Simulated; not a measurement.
# SnO (SMILES [O]=[Sn]): levels of theory compared

Wanted: a comparison of 6 runs (B2PLYP/STO-3G, BHLYP/STO-3G, BLYP/STO-3G, revPBE/STO-3G, RPA@PBE/STO-3G, UCCSD(T)/STO-3G) of SnO. 

The results are computed with an electronic-structure code.

53 further runs of the same task are left out: 19 that didn't finish, 34 set aside as unsound or not needed.

### 1 The molecule

SnO has 2 atoms, charge 0, and is taken as a singlet. SMILES: `[O]=[Sn]`. The Sn2–O1 distance was set to 4.544 Å, away from the relaxed value.

### 2 The energy at B2PLYP/STO-3G (run 1)

File job.yaml:

```yaml
crystal:
  periodic: [false, false, false]
  atoms:
    - {symbol: O, position_ang: [-0.000000, 0.000000, -2.733640]}
    - {symbol: Sn, position_ang: [0.000000, -0.000000, 1.810660]}
basis:
  gaussian: {orbitals: STO-3G}
hamiltonian: {xc: {name: B2PLYP}}
correlation: {frozen_orbitals: {O: 1, Sn: 18}}
accuracy: high
```

Started as:

```console
$ dft run job.yaml --threads 1 --pin off --max-ram 3480MiB --events-out events.jsonl --progress --plain --runs-dir runs
```

The log of the run:

```text
Warning: RAYON_NUM_THREADS=1 ignored (pool sized by the plan → 1); use --threads N
Functional definition: B2PLYP
  name "B2PLYP"
  parameter a = 0.53
  parameter c = 0.27
  exchange = (1 - a)*b88_x + a*exact_x
  correlation = (1 - c)*lyp_c + c*(mp2_os + mp2_ss)
522 factors; integrals over basis functions are off by at most 6.8e-9 eV
mean field evaluation 1: about -164278.6879 eV, gradient 5.5e0 eV
mean field evaluation 2: about -164278.6933 eV, gradient 5.5e0 eV
mean field evaluation 4: about -164278.4762 eV, gradient 7.3e0 eV
mean field evaluation 8: about -164315.8638 eV, gradient 2.1e0 eV
mean field evaluation 16: about -164315.9918 eV, gradient 9.1e-7 eV
mean field evaluation 32: about -164315.9908 eV, gradient 3.0e-2 eV
mean field evaluation 64: about -164315.9885 eV, gradient 7.6e-2 eV
mean field evaluation 96: about -164315.9653 eV, gradient 8.1e-1 eV
mean field evaluation 128: about -164315.9249 eV, gradient 8.9e-1 eV
mean field evaluation 160: about -164315.9645 eV, gradient 2.7e-3 eV
mean field -164315.99182123 eV, -6038.5013220506 hartree, gradient 7.0e-9 eV, S^2 0.000000; 8 other end points of the search recorded, 0 dependent functions left out; unrestricted orbitals would lower it
19 core orbitals not correlated: weight in the atoms' cores, before any rotation towards them, 1.000 or more for the frozen orbitals, at most 0.000 for the correlated occupied ones
reference -164315.99183867 eV, -6038.5013226917 hartree; 10, 10 occupied and 3, 3 virtual orbitals, 522 factors
second order -1.30999237 eV of doubles, -0.00000000 eV of singles
Total energy: -164316.34553662 eV, -6038.5143208513 hartree
```

Run time: 7.5 s. Hardware: 1 thread of Arm Neoverse V2, shared host; peak memory 0.11 GiB.

### 3 The energy at BHLYP/STO-3G (run 2)

File input.yaml:

```yaml
crystal:
  periodic: [false, false, false]
  atoms:
    - {symbol: O, position_ang: [-0.000000, 0.000000, -2.733640]}
    - {symbol: Sn, position_ang: [0.000000, -0.000000, 1.810660]}
basis:
  gaussian:
    orbitals: STO-3G
magnetization:
  spin_polarized: false
hamiltonian:
  xc: {name: BHLYP}
accuracy: high
```

Started as:

```console
$ dft run input.yaml --threads 1 --pin off --max-ram 3480MiB --events-out events.jsonl --progress --plain --runs-dir runs
```

The log of the run:

```text
Warning: RAYON_NUM_THREADS=1 ignored (pool sized by the plan → 1); use --threads N
Functional definition: BHLYP
  name "BHLYP"
  parameter a = 0.5
[... 1 set-up line as earlier in the session ...]
  correlation = lyp_c
522 factors; integrals over basis functions are off by at most 6.8e-9 eV
mean field evaluation 1: about -164298.8258 eV, gradient 5.5e0 eV
mean field evaluation 2: about -164133.3211 eV, gradient 6.3e0 eV
mean field evaluation 4: about -164133.4421 eV, gradient 6.6e0 eV
mean field evaluation 8: about -164334.6231 eV, gradient 1.1e1 eV
mean field evaluation 16: about -164335.9925 eV, gradient 2.7e-8 eV
mean field evaluation 32: about -164335.9892 eV, gradient 7.1e-2 eV
mean field -164335.99246723 eV, -6039.2363322342 hartree, gradient 6.3e-9 eV, S^2 0.000000; 2 other end points of the search recorded, 0 dependent functions left out
reference -164335.99248583 eV, -6039.2363329177 hartree; 29, 29 occupied and 3, 3 virtual orbitals, 522 factors
Total energy: -164335.99248583 eV, -6039.2363329177 hartree
```

Wall time 2.8 s (1 thread of Arm Neoverse V2, shared host); peak memory 0.11 GiB.

Run 3 isn't shown in full; the table further down has it.

### 4 The energy at revPBE/STO-3G (run 4)

File job.yaml:

```yaml
crystal:
  periodic: [false, false, false]
  atoms:
    - {symbol: O, position_ang: [-0.000000, 0.000000, -2.733640]}
    - {symbol: Sn, position_ang: [0.000000, -0.000000, 1.810660]}
basis:
  gaussian:
    orbitals: STO-3G
hamiltonian:
  xc: {name: revPBE}
accuracy: high
```

Started as:

```console
$ dft run job.yaml --threads 1 --pin off --max-ram 3480MiB --events-out events.jsonl --progress --plain --runs-dir runs
```

The log of the run, cut to the lines that bear on the results:

```text
Warning: RAYON_NUM_THREADS=1 ignored (pool sized by the plan → 1); use --threads N
Functional definition: revPBE
  name "revPBE"
[...]
522 factors; integrals over basis functions are off by at most 6.8e-9 eV
[...]
mean field -164323.06134979 eV, -6038.7611224335 hartree, gradient 2.6e-8 eV, S^2 0.000000; 10 other end points of the search recorded, 0 dependent functions left out
reference -164323.06135201 eV, -6038.7611225150 hartree; 29, 29 occupied and 3, 3 virtual orbitals, 522 factors
Total energy: -164323.06135201 eV, -6038.7611225150 hartree
```

It took 7.8 s on 1 thread of Arm Neoverse V2, shared host; peak memory 0.09 GiB.

Run 5 isn't shown in full; the table further down has it.

### 5 A single-point energy at UCCSD(T)/STO-3G (run 6)

File run.yaml:

```yaml
crystal:
  periodic: [false, false, false]
  atoms:
    - {symbol: O, position_ang: [-0.000000, 0.000000, -2.733640]}
    - {symbol: Sn, position_ang: [0.000000, -0.000000, 1.810660]}
basis:
  gaussian:
    orbitals: STO-3G
magnetization:
  spin_polarized: true
correlation:
  method: ccsd_t
  frozen_orbitals: {O: 1, Sn: 18}
accuracy: high
scf:
  omitted_lower_state_checks: [cluster_reference, increment]
```

Started as:

```console
$ dft run run.yaml --threads 1 --pin off --max-ram 3480MiB --events-out events.jsonl --progress --plain --runs-dir runs
```

The log of the run:

```text
Warning: RAYON_NUM_THREADS=1 ignored (pool sized by the plan → 1); use --threads N
[... 21 lines left out ...]
19 core orbitals not correlated: weight in the atoms' cores, before any rotation towards them, 1.000 or more for the frozen orbitals, at most 0.000 for the correlated occupied ones
[... 189 lines left out ...]
Total energy: -164275.79862428 eV, -6037.0242493067 hartree
Checks for a lower state left out: cluster_reference, increment
```

Run time: 6.9 s. Hardware: 1 thread of Arm Neoverse V2, shared host; peak memory 0.13 GiB.

### 6 Overview of the runs

| run | level | frozen core orbitals | energy (Eh) | wall time |
| --- | --- | --- | --- | --- |
| 1 | B2PLYP/STO-3G | 19 | -6038.514321 | 7.5 s |
| 2 | BHLYP/STO-3G | – | -6039.236333 | 2.8 s |
| 3 | BLYP/STO-3G | – | -6038.962889 | 6.6 s |
| 4 | revPBE/STO-3G | – | -6038.761123 | 7.8 s |
| 5 | RPA@PBE/STO-3G | 19 | -6037.125695 | 9.9 s |
| 6 | UCCSD(T)/STO-3G | 19 | -6037.024249 | 6.9 s |

### 7 Outcome

| quantity | value |
| --- | --- |
| run 6: total energy | -6037.02425 Eh |
| run 6: correlation energy (19 core orbitals frozen) | -13.7 mEh |
| run 6: (T) correction | 0.00 mEh |
| run 6: ⟨S²⟩ of the reference determinant | 2.000 |
| run 6: T1 diagnostic | 0.000 |

In words: Totals of different functionals can't be ranked against each other. In runs 1, 5 the log says that unrestricted orbitals would lower the reference, so the values rest on an unstable closed-shell determinant (other closed-shell runs at this shape may share the fault). In runs 1, 2, 3, 4, 5, 6 the basis is minimal, so the values are rough. In runs 1, 2, 3, 4, 5 a closed-shell determinant meets a far-stretched bond, which it describes badly. In runs 1, 2, 3, 4, 5, 6 relativity is left out where basis or elements ask for it. Spin contamination of the reference: run 6 ⟨S²⟩ = 2.00. Where it is this large, the reference is a mixture of spin states, and values that rest on it are in doubt. All runs together took 42 s, the longest 9.9 s.
